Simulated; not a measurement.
# Si3Ge2: a trial structure relaxed, part 2 of 3

The task: take a trial cell of Si3Ge2 to zero force and stress.

DFT PBE, scalar-relativistic, plane waves, PAW.

**4. Relaxation on the finer mesh**

The end of the coarse run is made exact in the group found at a tolerance of 0.06 Å and reduced to its primitive cell.

input.yaml

```yaml
crystal:
  lattice:
    - [2.9647780273, 0.0, 0.0]
    - [-1.4823890136, 2.5675730882, 0.0]
    - [0.0, 0.0, 22.0574346878]
  atoms:
    - { symbol: Si, position: [0.3333333333, 0.6666666667, 0.7223730754] }
    - { symbol: Si, position: [0.3333333333, 0.6666666667, 0.8965438073] }
    - { symbol: Si, position: [0.3333333333, 0.6666666667, 0.1034561927] }
    - { symbol: Si, position: [0.3333333333, 0.6666666667, 0.2776269246] }
    - { symbol: Si, position: [0.6666666667, 0.3333333333, 0.810111975] }
    - { symbol: Si, position: [0.6666666667, 0.3333333333, 0.189888025] }
    - { symbol: Ge, position: [0.3333333333, 0.6666666667, 0.5] }
    - { symbol: Ge, position: [0.6666666667, 0.3333333333, 0.0] }
    - { symbol: Ge, position: [0.6666666667, 0.3333333333, 0.3767747968] }
    - { symbol: Ge, position: [0.6666666667, 0.3333333333, 0.6232252032] }
basis:
  ecutwfc: 420
kpoints:
  mp_grid: { grid: [12, 12, 2] }
hamiltonian:
  xc: pbe
scf:
  occupations: { method: gaussian, width: 0.1 }
output:
  forces: true
  stress: true
  eigenvalues: true
  write_density: true
  write_potential: true
  elf: true
  volumetric_format: npy
relax:
  adjacent_minimum: "off"
  f_tol: 0.01
  max_steps: 80
  cell: { stress_tol: 0.05 }
```

Run with:

```console
> dft run input.yaml --threads 1 --pin off --max-ram 2560MiB --backend cpu --events-out ev --progress --plain --runs-dir out
```

Standard output:

```text
Warning: RAYON_NUM_THREADS=1 ignored (pool sized by the plan → 1); use --threads N
Engine: dft, x86_64-unknown-linux-gnu
Pseudopotentials: kind: paw
Pseudopotential: Si, paw, valence charge 4, recommended cutoff 420 eV (normal), Si.paw
Pseudopotential: Ge, paw, valence charge 14, recommended cutoff 420 eV (normal), Ge.paw
Functional definition: PBE
  parameter kappa = 0.804
  parameter beta = 0.06672455060314922
  exchange = pbe_x(kappa = kappa, mu = beta*pi^2/3)
  correlation = pbe_c(beta = beta)
Crystal: 10 atoms, lattice volume = 167.907 Å³
Basis set: ecut = 420 eV, 3205 PW (Γ), exchange–correlation on 40×40×300 points (8 copies of the dense FFT grid, shifted against one another)
Bands: 50, of which v1, the nominal top of the filled ones, is band 40 counted from 1 (39 counted from 0)
Symmetry: 12 space group operations
Space group: P-6m2 (ITA 187), of the structure as read, at distance tolerance 5.5e-5 Å
k-points: 38 of 288 (time reversal used)
Non-local potential: Si, projectors of the file, l = 0: 2, l = 1: 2, l = 2: 2
Non-local potential: Ge, projectors of the file, l = 0: 2, l = 1: 2, l = 2: 3, l = 3: 1
PAW form: soft (Blöchl's): semilocal exchange-correlation on the pseudo side does not see the compensation charge
PAW one-centre angular grid: Si, 110 points (default); XC on 64 Gauss nodes
PAW one-centre angular grid: Ge, 590 points (default); XC on 64 Gauss nodes
Initial density: superposition of atomic densities (neutral atoms: chi_scale 0, normalization atom), corrected by the library's trained network
Initial wavefunctions: pseudopotential atomic-orbital guess
Functional: x = pbe(κ = 0.804, μ = 0.2195149727645171), c = pbe(β = 0.06672455060314922)
SCF iter   1: F=—  HF=-20989.867172 eV  |F-HF|=—  |Δ(HF+E_count)|=         —  Δρ=4.58e-3  dr2=1.85e0  ethr=1.77e-3  ⟨swp⟩=6.4  Hψ=7563  notcnv=0
preconditioner: auto → Kerker (q_TF=auto, 2.411 Å⁻¹)  [metal: Δε(μ)=0.019 eV  Ē_g=17.414 eV  σ=0.100 eV  W_gap=0.11  n_scr=16 (ndim 8)  ℏωp=25.6 eV  f_vac=0.000  D(μ)=5.32/eV (n_scr^D=16)]
SCF iter   2: F=—  HF=-20989.838860 eV  |F-HF|=—  |Δ(HF+E_count)|=   2.83e-2  Δρ=2.48e-3  dr2=5.67e-1  ethr=1.77e-3  ⟨swp⟩=1.0  Hψ=2204  notcnv=0  defer=1
SCF iter   3: F=—  HF=-20989.828189 eV  |F-HF|=—  |Δ(HF+E_count)|=   1.07e-2  Δρ=8.73e-4  dr2=6.53e-3  ethr=7.09e-4  ⟨swp⟩=1.0  Hψ=1767  notcnv=0  defer=1
SCF iter   4: F=—  HF=-20989.827139 eV  |F-HF|=—  |Δ(HF+E_count)|=   1.05e-3  Δρ=3.54e-4  dr2=1.43e-3  ethr=8.17e-6  ⟨swp⟩=2.0  Hψ=2694  notcnv=0  defer=1
SCF iter   5: F=—  HF=-20989.827103 eV  |F-HF|=—  |Δ(HF+E_count)|=   3.61e-5  Δρ=1.26e-4  dr2=3.80e-5  ethr=1.79e-6  ⟨swp⟩=1.3  Hψ=1790  notcnv=0  defer=1
SCF iter   6: F=—  HF=-20989.827139 eV  |F-HF|=—  |Δ(HF+E_count)|=   3.64e-5  Δρ=8.10e-5  dr2=7.60e-6  ethr=4.75e-8  ⟨swp⟩=2.0  Hψ=3341  notcnv=0  defer=7
SCF iter   7: F=—  HF=-20989.827129 eV  |F-HF|=—  |Δ(HF+E_count)|=   9.98e-6  Δρ=2.24e-5  dr2=1.80e-6  ethr=9.50e-9  ⟨swp⟩=2.0  Hψ=3137  notcnv=0  defer=7
SCF iter   8: F=—  HF=-20989.827130 eV  |F-HF|=—  |Δ(HF+E_count)|=   8.39e-8  Δρ=4.98e-6  dr2=1.00e-7  ethr=2.24e-9  ⟨swp⟩=2.5  Hψ=3262  notcnv=0  defer=7
SCF iter   9: F=-20989.827130 eV  HF=-20989.827130 eV  |F-HF|=9.08e-9  |Δ(HF+E_count)|=   5.68e-9  Δρ=1.54e-6  dr2=4.91e-9  ethr=1.25e-10  ⟨swp⟩=12.1  Hψ=11696  notcnv=0
SCF 1 converged in 9 iterations: F = -20989.827130 eV  dr2 = 4.91e-9
relax step   1: F+E_penalty+E_count = -20989.82712953 eV  Δ(F+E_penalty+E_count) = +0.000e0 eV  max|allowed force component| = 2.770e-1 eV/Å  Δτ_max = 0.0000 Å  P = +0.675 GPa  Ω = 167.907 Å³  (9 SCF iters, dr2 threshold 1.00e-7 eV, accepted)
[... from here on, the SCF cycles and remarks between the steps are left out ...]
relax step   2: F+E_penalty+E_count = -20989.85862579 eV  Δ(F+E_penalty+E_count) = -3.150e-2 eV  max|allowed force component| = 5.759e-2 eV/Å  Δτ_max = 0.1151 Å  P = +0.171 GPa  Ω = 168.090 Å³  energy of the carried Pulay correction = -3.327e-5 eV  (6 SCF iters, dr2 threshold 1.00e-6 eV, accepted)
relax step   3: F+E_penalty+E_count = -20989.86139920 eV  Δ(F+E_penalty+E_count) = -2.773e-3 eV  max|allowed force component| = 3.139e-2 eV/Å  Δτ_max = 0.0147 Å  P = +0.059 GPa  Ω = 168.222 Å³  energy of the carried Pulay correction = -5.719e-5 eV  (6 SCF iters, dr2 threshold 3.83e-7 eV, accepted)
relax step   4: F+E_penalty+E_count = -20989.86760764 eV  Δ(F+E_penalty+E_count) = -6.208e-3 eV  max|allowed force component| = 6.850e-2 eV/Å  Δτ_max = 0.0209 Å  P = -0.020 GPa  Ω = 168.108 Å³  energy of the carried Pulay correction = -3.644e-5 eV  (6 SCF iters, dr2 threshold 3.14e-7 eV, accepted)
relax step   5: F+E_penalty+E_count = -20989.89513290 eV  Δ(F+E_penalty+E_count) = -2.753e-2 eV  max|allowed force component| = 1.947e-1 eV/Å  Δτ_max = 0.0354 Å  P = -0.059 GPa  Ω = 167.521 Å³  energy of the carried Pulay correction = +7.049e-5 eV  (6 SCF iters, dr2 threshold 1.00e-6 eV, accepted)
relax step   6: F+E_penalty+E_count = -20989.98759328 eV  Δ(F+E_penalty+E_count) = -9.246e-2 eV  max|allowed force component| = 2.071e-1 eV/Å  Δτ_max = 0.0472 Å  P = -0.346 GPa  Ω = 166.628 Å³  energy of the carried Pulay correction = +2.338e-4 eV  (6 SCF iters, dr2 threshold 1.00e-6 eV, accepted)
relax step   7: F+E_penalty+E_count = -20989.78715101 eV  Δ(F+E_penalty+E_count) = +2.004e-1 eV  max|allowed force component| = 4.860e-1 eV/Å  Δτ_max = 0.1929 Å  P = +2.063 GPa  Ω = 160.751 Å³  energy of the carried Pulay correction = +1.331e-3 eV  (7 SCF iters, dr2 threshold 1.00e-6 eV, rejected (line search))
relax step   8: F+E_penalty+E_count = -20990.02494582 eV  Δ(F+E_penalty+E_count) = -3.735e-2 eV  max|allowed force component| = 1.199e-1 eV/Å  Δτ_max = 0.0749 Å  P = -0.610 GPa  Ω = 166.734 Å³  energy of the carried Pulay correction = +2.144e-4 eV  (11 SCF iters, accepted)
relax step   9: F+E_penalty+E_count = -20990.04705030 eV  Δ(F+E_penalty+E_count) = -2.210e-2 eV  max|allowed force component| = 2.159e-1 eV/Å  Δτ_max = 0.0507 Å  P = +0.423 GPa  Ω = 164.115 Å³  energy of the carried Pulay correction = +6.984e-4 eV  (6 SCF iters, dr2 threshold 1.00e-6 eV, accepted)
relax step  10: F+E_penalty+E_count = -20990.04402038 eV  Δ(F+E_penalty+E_count) = +3.030e-3 eV  max|allowed force component| = 1.464e-1 eV/Å  Δτ_max = 0.0880 Å  P = -0.018 GPa  Ω = 165.781 Å³  energy of the carried Pulay correction = +3.897e-4 eV  (6 SCF iters, dr2 threshold 1.00e-6 eV, rejected (line search))
relax step  11: F+E_penalty+E_count = -20990.06062079 eV  Δ(F+E_penalty+E_count) = -1.357e-2 eV  max|allowed force component| = 3.514e-2 eV/Å  Δτ_max = 0.0428 Å  P = -0.034 GPa  Ω = 165.325 Å³  energy of the carried Pulay correction = +4.737e-4 eV  (9 SCF iters, accepted)
relax step  12: F+E_penalty+E_count = -20990.06119098 eV  Δ(F+E_penalty+E_count) = -5.702e-4 eV  max|allowed force component| = 9.245e-3 eV/Å  Δτ_max = 0.0290 Å  P = +0.017 GPa  Ω = 165.359 Å³  energy of the carried Pulay correction = +4.675e-4 eV  (6 SCF iters, dr2 threshold 7.72e-8 eV, accepted)
relax step  13: F+E_penalty+E_count = -20990.06139742 eV  Δ(F+E_penalty+E_count) = -2.064e-4 eV  max|allowed force component| = 7.741e-3 eV/Å  Δτ_max = 0.0041 Å  P = +0.020 GPa  Ω = 165.291 Å³  energy of the carried Pulay correction = +4.800e-4 eV  (5 SCF iters, dr2 threshold 1.48e-7 eV, accepted)
relax step  14: F+E_penalty+E_count = -20990.06156147 eV  Δ(F+E_penalty+E_count) = -1.641e-4 eV  max|allowed force component| = 3.118e-3 eV/Å  Δτ_max = 0.0050 Å  P = +0.001 GPa  Ω = 165.340 Å³  energy of the carried Pulay correction = +4.711e-4 eV  (5 SCF iters, dr2 threshold 1.07e-7 eV, accepted)
relax step  15: F+E_penalty+E_count = -20990.06296809 eV  Δ(F+E_penalty+E_count) = -1.407e-3 eV  max|allowed force component| = 3.452e-3 eV/Å  Δτ_max = 0.0000 Å  P = +0.026 GPa  Ω = 165.340 Å³  stress off target by 5.94e-2 GPa  SCF on the basis re-selected at this cell (its energy is not comparable with the rows above)  (8 SCF iters)
relax step  16: F+E_penalty+E_count = -20990.06297164 eV  Δ(F+E_penalty+E_count) = -3.554e-6 eV  max|allowed force component| = 1.261e-3 eV/Å  Δτ_max = 0.0008 Å  P = +0.005 GPa  Ω = 165.386 Å³  energy of the carried Pulay correction = -9.027e-6 eV  (4 SCF iters, dr2 threshold 8.81e-9 eV, accepted)
relax step  17: F+E_penalty+E_count = -20990.06298339 eV  Δ(F+E_penalty+E_count) = -1.175e-5 eV  max|allowed force component| = 1.266e-3 eV/Å  Δτ_max = 0.0000 Å  P = +0.005 GPa  Ω = 165.386 Å³  stress off target by 7.06e-3 GPa  SCF on the basis re-selected at this cell (its energy is not comparable with the rows above)  (5 SCF iters)
basis re-selected at this cell: Δ(F+E_penalty+E_count) = -1.175e-5 eV, ΔP = +0.000 GPa vs the last step (what re-selecting the basis moved, of the pressure what is left beyond the Pulay correction that the steps carried, after the strain that the cell walked since its last selection, with what the two solves' SCF thresholds leave and, on support functions, any second-order correction that the steps lacked; it is no measure of the basis error at this ecutwfc). This SCF's stress stands 7.06e-3 GPa from its target on what of the cell is left free (relax.cell.stress_tol is 5.00e-2 GPa) and its largest allowed force component is 1.27e-3 eV/Å (relax.f_tol is 1.00e-2 eV/Å): within both
SCF converged after 5 iterations
Free energy (F): -20990.062983 eV
Harris-Foulkes:  -20990.062983 eV  (|F-HF|=3.64e-12)
Internal energy: -20990.054057 eV  (E = F + TS)
E sigma→0 (E₀):  -20990.058520 eV
Entropy (-TS):   -0.008926 eV (-0.893 meV/atom)
Fermi energy:    10.638634 eV
--- Per-component energies (eV) ---
  E_band       = -358.820560
  E_kinetic    = 681.891527
  E_local      = -18460.719837  (includes V_loc(G=0)·N_el)
  E_nonlocal   = 1813.480016
  E_hartree    = 8692.799229
  E_xc         = -637.129902
  E_vxc        = -543.178447  (∫ρ·V_xc dr)
  E_paw        = -11137.326836  (= ΣΔE_a)
  E_vpaw       = -1235.893270  (= ΣTr[D̂ρ^β])
  E_aug_tail   = 0.001315  (compensation charges beyond the density's cutoff)
  E_ewald      = -1943.049569
  E_smearing   = -0.008926  (= −TS)
  E_closure    = -0.000000  (closes the sum)
  Σ components = -20990.062983   (vs F -20990.062983, Δ=0.00e0)
--- Forces (eV/Å), atoms counted from 1 ---
  atom   1  Si    -0.00000000    -0.00000000    -0.00027737
  atom   2  Si     0.00000000    -0.00000000    -0.00035870
  atom   3  Si     0.00000000    -0.00000000     0.00035870
  atom   4  Si    -0.00000000    -0.00000000     0.00027737
  atom   5  Si    -0.00000000     0.00000000     0.00126605
  atom   6  Si    -0.00000000     0.00000000    -0.00126605
  atom   7  Ge    -0.00000000    -0.00000000     0.00000000
  atom   8  Ge     0.00000000     0.00000000     0.00000000
  atom   9  Ge    -0.00000000     0.00000000     0.00041980
  atom  10  Ge     0.00000000     0.00000000    -0.00041980
  max |Σ_I F_I| component: 2.22e-16 eV/Å
--- Stress (GPa, compression-positive) ---
        0.004095      -0.000000       0.000000
       -0.000000       0.004095       0.000000
        0.000000       0.000000       0.007062
  P = ⅓ Tr σ = 0.0051 GPa (0.051 kbar)
--- Band table (eV; the first three rows and the last of 38) ---
  k-point 0: bands = ["-14.2019", "-14.1858", "-14.1844", "-14.1830", "-14.1761", "-14.1761", "-14.1685", "-14.1685", "-14.1675", "-14.1675", "-14.1665", "-14.1665", "-14.1000", "-14.1000", "-14.0826", "-14.0826", "-14.0806", "-14.0806", "-14.0757", "-14.0757", "-3.1728", "-3.0124", "-2.6619", "-2.0818", "-2.0245", "-0.8465", "-0.7068", "0.4177", "1.7215", "2.9766", "4.4657", "6.3905", "6.8312", "9.8367", "9.8381", "13.3172", "13.6135", "16.6998", "17.6589", "17.6589", "17.6941", "17.6941", "18.2027", "18.7507", "18.7507", "18.9294", "18.9294", "19.3437", "19.3437", "19.3783"]
[... 3 lines left out ...]
--- Relaxed structure (15 steps of the walk, 13 accepted, 2 SCFs on fresh bases) ---
  F+E_penalty+E_count = -20990.06298339 eV   max|allowed force component| = 1.266e-3 eV/Å   (the final SCF, on the basis selected at the relaxed cell)
  cell:  # Å, volume = 165.3862 Å³
    - [2.839402826205345, -2.7646720285872954e-11, 0.0]
    - [-1.4197014130787298, 2.4589949790849834, 0.0]
    - [0.0, 0.0, 23.687251852019287]
  atoms:
    - { symbol: Si, position: [0.3333333333333333, 0.6666666666666666, 0.7164973067712788] }
    - { symbol: Si, position: [0.3333333333333333, 0.6666666666666666, 0.896274817464151] }
    - { symbol: Si, position: [0.3333333333333333, 0.6666666666666666, 0.10372518253584917] }
    - { symbol: Si, position: [0.3333333333333333, 0.6666666666666666, 0.2835026932287215] }
    - { symbol: Si, position: [0.6666666666666667, 0.33333333333333337, 0.8063277884921759] }
    - { symbol: Si, position: [0.6666666666666667, 0.33333333333333337, 0.19367221150782404] }
    - { symbol: Ge, position: [0.3333333333333333, 0.6666666666666666, 0.5] }
    - { symbol: Ge, position: [0.6666666666666667, 0.33333333333333337, 6.979810239587622e-20] }
    - { symbol: Ge, position: [0.6666666666666667, 0.33333333333333337, 0.38704713636429183] }
    - { symbol: Ge, position: [0.6666666666666667, 0.33333333333333337, 0.6129528636357082] }
```

It took 18 min on 1 thread of Intel Xeon at 2.50GHz (Skylake/Cascade Lake), shared host; peak memory 0.55 GiB.

The steps of the relaxation:

```
step  E - E(step 1) (eV/cell)  largest force component (eV/Å)  pressure (GPa)  volume (Å³)
   1                   0.0000                          0.2770            0.67       167.91
   2                  -0.0315                          0.0576            0.17       168.09
   3                  -0.0343                          0.0314            0.06       168.22
   4                  -0.0405                          0.0685           -0.02       168.11
   5                  -0.0680                          0.1947           -0.06       167.52
   6                  -0.1605                          0.2071           -0.35       166.63
   7                   0.0400                          0.4860            2.06       160.75
   8                  -0.1978                          0.1199           -0.61       166.73
   9                  -0.2199                          0.2159            0.42       164.11
  10                  -0.2169                          0.1464           -0.02       165.78
  11                  -0.2335                          0.0351           -0.03       165.33
  12                  -0.2341                          0.0092            0.02       165.36
  13                  -0.2343                          0.0077            0.02       165.29
  14                  -0.2344                          0.0031            0.00       165.34
  15                  -0.2358                          0.0035            0.03       165.34
  16                  -0.2358                          0.0013            0.01       165.39
  17                  -0.2359                          0.0013            0.01       165.39
```

Step 1 is the start. Steps 15, 17 each repeat the geometry before them on a plane-wave basis chosen anew, so the energy can jump there without any move. Steps 7, 10 were tried and not accepted.

|  | before | after | change |
| --- | --- | --- | --- |
| a (Å) | 2.965 | 2.839 | -4.2 % |
| b (Å) | 2.965 | 2.839 | -4.2 % |
| c (Å) | 22.057 | 23.687 | +7.4 % |
| volume (Å³/atom) | 16.79 | 16.54 | -1.5 % |
| shortest distance (Å) | 2.562 | 2.686 | +4.8 % |
| space group (0.01 Å) | P-6m2 | P-6m2 | same |

The run keeps the 12 symmetry operations of the start, so it could not have lowered the symmetry.

Density in a lattice plane of the grid's cell (edges 2.84 and 23.69 Å, at 0.333 of the third edge), which holds Si and Ge.

Values in e/Å³, 12 rows by 6 columns:
```
 0.28  0.32  0.28  0.20  0.16  0.20
 0.28  0.21  0.28  0.38  0.36  0.38
 0.26  0.26  0.26  0.25  0.25  0.25
 0.17  0.16  0.17  0.20  0.22  0.20
 0.24  0.16  0.25  0.67  1.46  0.67
 0.45  0.65  0.46  0.24  0.18  0.25
 0.24  0.16  0.25  0.67  1.46  0.67
 0.17  0.16  0.17  0.20  0.22  0.20
 0.26  0.26  0.26  0.25  0.25  0.25
 0.28  0.21  0.28  0.38  0.36  0.38
 0.28  0.32  0.28  0.20  0.16  0.20
 0.47  0.25  0.47  7.22 56.40  7.19
```
Columns run along the first of these edges and rows up along the second, over one cell in 6 and 12 even steps from the bottom left corner. Atoms in the plane (fractional): Si at (0.67, 0.81), Si at (0.67, 0.19), Ge at (0.67, 0.00), Ge at (0.67, 0.39), Ge at (0.67, 0.61).

ELF in the same plane.

Ten even steps from ' ' (0.04) to '@' (0.72):
```
------++++++
@@@@@@**--**
**++**%%@@%%
@@**@@++%%++
**##********
@@@@@@++--++
==--==++++++
++++++::  ::
------------
++++++++--++
------------
++++++::  ::
==--==++++++
@@@@@@++--++
**##********
@@**@@++%%++
**++**%%@@%%
@@@@@@**--**
------++++++
++++++..  ..
```
Columns run along the first of these edges and rows up along the second, over one cell in 6 and 20 even steps from the bottom left corner. Atoms in the plane (fractional): Si at (0.67, 0.81), Si at (0.67, 0.19), Ge at (0.67, 0.00), Ge at (0.67, 0.39), Ge at (0.67, 0.61).

Both are smooth fields of the valence electrons: close to the nuclei they are not physical.

Maxima of ELF outside the ion cores: 0.78 beside Si, off the lines to its neighbours, 0.8 Å from Si; 0.73 in the shell around Si, 0.9 Å from Si; 0.72 on the Si–Si line, 0.9 Å from Si.

**5. A further run, with the input changed**

input.yaml

```yaml
crystal:
  lattice:
    - [2.8394028262, 0.0, 0.0]
    - [-1.4197014131, 2.4589949791, 0.0]
    - [0.0, 0.0, 23.687251852]
  atoms:
    - { symbol: Si, position: [0.3333333333, 0.6666666667, 0.7164973068] }
    - { symbol: Si, position: [0.3333333333, 0.6666666667, 0.8962748175] }
    - { symbol: Si, position: [0.3333333333, 0.6666666667, 0.1037251825] }
    - { symbol: Si, position: [0.3333333333, 0.6666666667, 0.2835026932] }
    - { symbol: Si, position: [0.6666666667, 0.3333333333, 0.8063277885] }
    - { symbol: Si, position: [0.6666666667, 0.3333333333, 0.1936722115] }
    - { symbol: Ge, position: [0.3333333333, 0.6666666667, 0.5] }
    - { symbol: Ge, position: [0.6666666667, 0.3333333333, 0.0] }
    - { symbol: Ge, position: [0.6666666667, 0.3333333333, 0.3870471364] }
    - { symbol: Ge, position: [0.6666666667, 0.3333333333, 0.6129528636] }
basis:
  ecutwfc: "30 meV"
kpoints:
  mp_grid: { grid: [12, 12, 2] }
hamiltonian:
  xc: pbe
scf:
  occupations: { method: gaussian, width: 0.1 }
  max_iter: 100
output:
  forces: true
  eigenvalues: true
  stress: true
```

Run with:

```console
> dft run input.yaml --threads 1 --pin off --max-ram 2560MiB --backend cpu --events-out ev --progress --plain --runs-dir out
```

Standard output:

```text
Error: inconsistent input (basis.ecutwfc, kpoints): the smallest per-k basis holds n_pw = 0 plane waves (k-point 1, counted from 0 among those solved) but the deck needs at least 41 band(s) per channel, and no run solves more bands than the smallest per-k basis has plane waves; raise basis.ecutwfc until the smallest per-k basis, which caps the automatic band count, holds at least 41 plane waves
```

Run time: 0.26 s. Hardware: 1 thread of Intel Xeon at 2.50GHz (Skylake/Cascade Lake), shared host; peak memory 0.082 GiB.

**6. What went wrong**

The run ended at the input check. Its message: «inconsistent input (basis.ecutwfc, kpoints): the smallest per-k basis holds n_pw = 0 plane waves (k-point 1, counted from 0 among those solved) but the deck needs at least 41 band(s) per channel ...»

In the input, basis.ecutwfc is 30 meV. The trouble is the unit typed with the number. At this value the smallest basis holds 0 plane waves, fewer than the 41 bands to be solved.

The cure: set basis.ecutwfc to 420.

[end of part 2 of 3]
